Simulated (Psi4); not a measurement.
**InNH2F2 (SMILES [NH2][In]([F])[F]): wB97M-V/def2-TZVP (density fitting, core potential, sweep point 3)**

What is the vertical electron affinity of InNH2F2 at wB97M-V/def2-TZVP (density fitting, core potential, sweep point 3)? 

Program for the calculation: Psi4 1.11.

### 1 The molecule

The species is InNH2F2 (6 atoms), meant as a singlet with charge 0. SMILES: `[NH2][In]([F])[F]`. The coordinates come from a PBE0-D4/def2-TZVP relaxation.

Bond lengths: N1–In2 1.998 Å, In2–F3 1.935 Å, In2–F4 1.935 Å, N1–H5 1.011 Å, N1–H6 1.011 Å. Angles: N1–In2–F3 124.1°, N1–In2–F4 124.1°, F3–In2–F4 111.4°, In2–N1–H5 114.2°, In2–N1–H6 114.2°, H5–N1–H6 109.1°.

### 2 The energy at wB97M-V/def2-TZVP (density fitting, core potential, sweep point 3)

Input file f2h2inn.inp:

```
memory 1600 MB

molecule {
  N     -0.259900     1.155100    -0.280600
  In     0.271400    -0.745700     0.029100
  F      1.862900    -1.284900     0.989000
  F     -0.617400    -2.265700    -0.773500
  H      0.031700     1.791300     0.449400
  H     -1.246600     1.285900    -0.459500
  symmetry c1
}

set {
  basis def2-TZVP
  puream true
  scf_type df
  dft_radial_points 99
  dft_spherical_points 590
}

energy('wb97m-v')
```

On the command line:

```
$ psi4 f2h2inn.inp f2h2inn.out -n 1
```

f2h2inn.out:

```text
[...]
    !!!  WARNING: ECP capability is in beta. Please check occupations closely.  !!!
[...]
  Running in c1 symmetry.
[...]
  Nuclear repulsion =  196.006990082389763
[...]
  Multiplicity = 1
[...]
  Nalpha       = 24
  Nbeta        = 24
[...]
    Number of basis functions: 155
[...]
   @DF-RKS iter   1:  -445.41630387385970   -1.54585e+00   6.79656e-03 DIIS/ADIIS
[...]
   @DF-RKS iter   9:  -445.83739754812956   -2.25192e-07   7.74419e-07 DIIS
[...]
    Orbital Energies [Eh]
    ---------------------
    Doubly Occupied:
       1A    -24.847106     2A    -24.847063     3A    -14.521158
       4A     -4.853998     5A     -3.256309     6A     -3.244978
       7A     -3.243142     8A     -1.249642     9A     -1.247828
      10A     -0.997843    11A     -0.917668    12A     -0.916701
      13A     -0.915859    14A     -0.906126    15A     -0.898159
      16A     -0.607092    17A     -0.576914    18A     -0.511176
      19A     -0.501353    20A     -0.494415    21A     -0.481173
      22A     -0.474995    23A     -0.467959    24A     -0.395388
[...]
  @DF-RKS Final Energy:  -445.83739754812956
   => Energetics <=
    Nuclear Repulsion Energy =            196.0069900823897626
    One-Electron Energy =               -1081.0155981515283656
    Two-Electron Energy =                 471.4719341830854660
    DFT Exchange-Correlation Energy =     -32.4925691450403207
    Empirical Dispersion Energy =           0.0000000000000000
    VV10 Nonlocal Energy =                  0.1918454829639195
    Total Energy =                       -445.8373975481295588
[...]
 Multipole Moments:
 ------------------------------------------------------------------------------------
     Multipole            Electronic (a.u.)      Nuclear  (a.u.)        Total (a.u.)
 ------------------------------------------------------------------------------------
 L = 1.  Multiply by 2.5417464519 to convert [e a0] to [Debye]
 Dipole X            :         -0.0767585           -0.6209711           -0.6977296
 Dipole Y            :         -1.6985980            2.9976563            1.2990582
 Dipole Z            :          1.0476095           -0.7895414            0.2580681
 Magnitude           :                                                    1.4969896
[...]
```

Wall time 75 s (1 thread of Intel Xeon 6975P-C (Granite Rapids), shared host); peak memory 1.4 GiB.

### 3 The doublet anion, same level

Input file job.dat:

```
memory 1600 MB

molecule geom {
  -1 2
  N     -0.259900     1.155100    -0.280600
  In     0.271400    -0.745700     0.029100
  F      1.862900    -1.284900     0.989000
  F     -0.617400    -2.265700    -0.773500
  H      0.031700     1.791300     0.449400
  H     -1.246600     1.285900    -0.459500
  symmetry c1
}

set reference uks
set puream true
set scf_type df
set dft_radial_points 99
set dft_spherical_points 590
set maxiter 100

energy('wb97m-v/def2-TZVP')
```

On the command line:

```
$ psi4 -i job.dat -o job.out -n 1
```

job.out:

```text
[...]
    !!!  WARNING: ECP capability is in beta. Please check occupations closely.  !!!
[...]
  Running in c1 symmetry.
[...]
  Nuclear repulsion =  196.006990082389763
[...]
  Multiplicity = 2
[...]
  Nalpha       = 25
  Nbeta        = 24
[...]
    Number of basis functions: 155
[...]
   @DF-UKS iter   1:  -445.28382083860089   -1.41337e+00   7.65877e-03 ADIIS/DIIS
[...]
   @DF-UKS iter  13:  -445.84470071632165   -5.16709e-08   5.69548e-07 DIIS
[...]
   @S^2 Observed:                7.538044491E-01
[...]
    Orbital Energies [Eh]
    ---------------------
    Alpha Occupied:
       1A    -24.624873     2A    -24.624855     3A    -14.292692
       4A     -4.596076     5A     -2.995938     6A     -2.988220
       7A     -2.986243     8A     -1.035126     9A     -1.033281
      10A     -0.779536    11A     -0.661073    12A     -0.660576
      13A     -0.659343    14A     -0.655519    15A     -0.651884
      16A     -0.396782    17A     -0.361414    18A     -0.300032
      19A     -0.293497    20A     -0.282877    21A     -0.268744
      22A     -0.265304    23A     -0.257314    24A     -0.188632
      25A     -0.006001
    Alpha Virtual:
[...]
  @DF-UKS Final Energy:  -445.84470071632165
   => Energetics <=
    Nuclear Repulsion Energy =            196.0069900823897626
    One-Electron Energy =               -1092.1266394018152823
    Two-Electron Energy =                 482.6951850301695117
    DFT Exchange-Correlation Energy =     -32.6134894897954055
    Empirical Dispersion Energy =           0.0000000000000000
    VV10 Nonlocal Energy =                  0.1932530627298240
    Total Energy =                       -445.8447007163216540
  UHF NO Occupations:
  HONO-2 :   23  A 1.9997137
  HONO-1 :   24  A 1.9988048
[...]
 Multipole Moments:
 ------------------------------------------------------------------------------------
     Multipole            Electronic (a.u.)      Nuclear  (a.u.)        Total (a.u.)
 ------------------------------------------------------------------------------------
 L = 1.  Multiply by 2.5417464519 to convert [e a0] to [Debye]
 Dipole X            :          0.5026725           -0.6209711           -0.1182986
 Dipole Y            :         -2.2977739            2.9976563            0.6998823
 Dipole Z            :          0.5660009           -0.7895414           -0.2235405
 Magnitude           :                                                    0.7441775
[...]
```

Wall time 2 min (1 thread of Intel Xeon 6975P-C (Granite Rapids), shared host); peak memory 1.4 GiB.

### 4 Results

Level: wB97M-V/def2-TZVP (density fitting, core potential, sweep point 3).

| quantity | value |
| --- | --- |
| singlet InNH2F2: total energy | -445.83740 Eh |
| singlet InNH2F2: dipole moment | 3.80 D |
| singlet InNH2F2: HOMO energy | -10.76 eV |
| singlet InNH2F2: LUMO energy | -0.34 eV |
| singlet InNH2F2: HOMO–LUMO gap | 10.42 eV |
| doublet anion: total energy | -445.84470 Eh |
| doublet anion: HOMO energy (highest over α and β) | -0.16 eV |
| doublet anion: LUMO energy (lowest over α and β) | 4.89 eV |
| doublet anion: ⟨S²⟩ | 0.754 |
| vertical electron affinity (to the doublet anion) | 0.199 eV |

In words: At fixed nuclei the extra electron is bound by 0.20 eV (4.6 kcal/mol). The basis has no diffuse functions, so the error can be as large as this value.
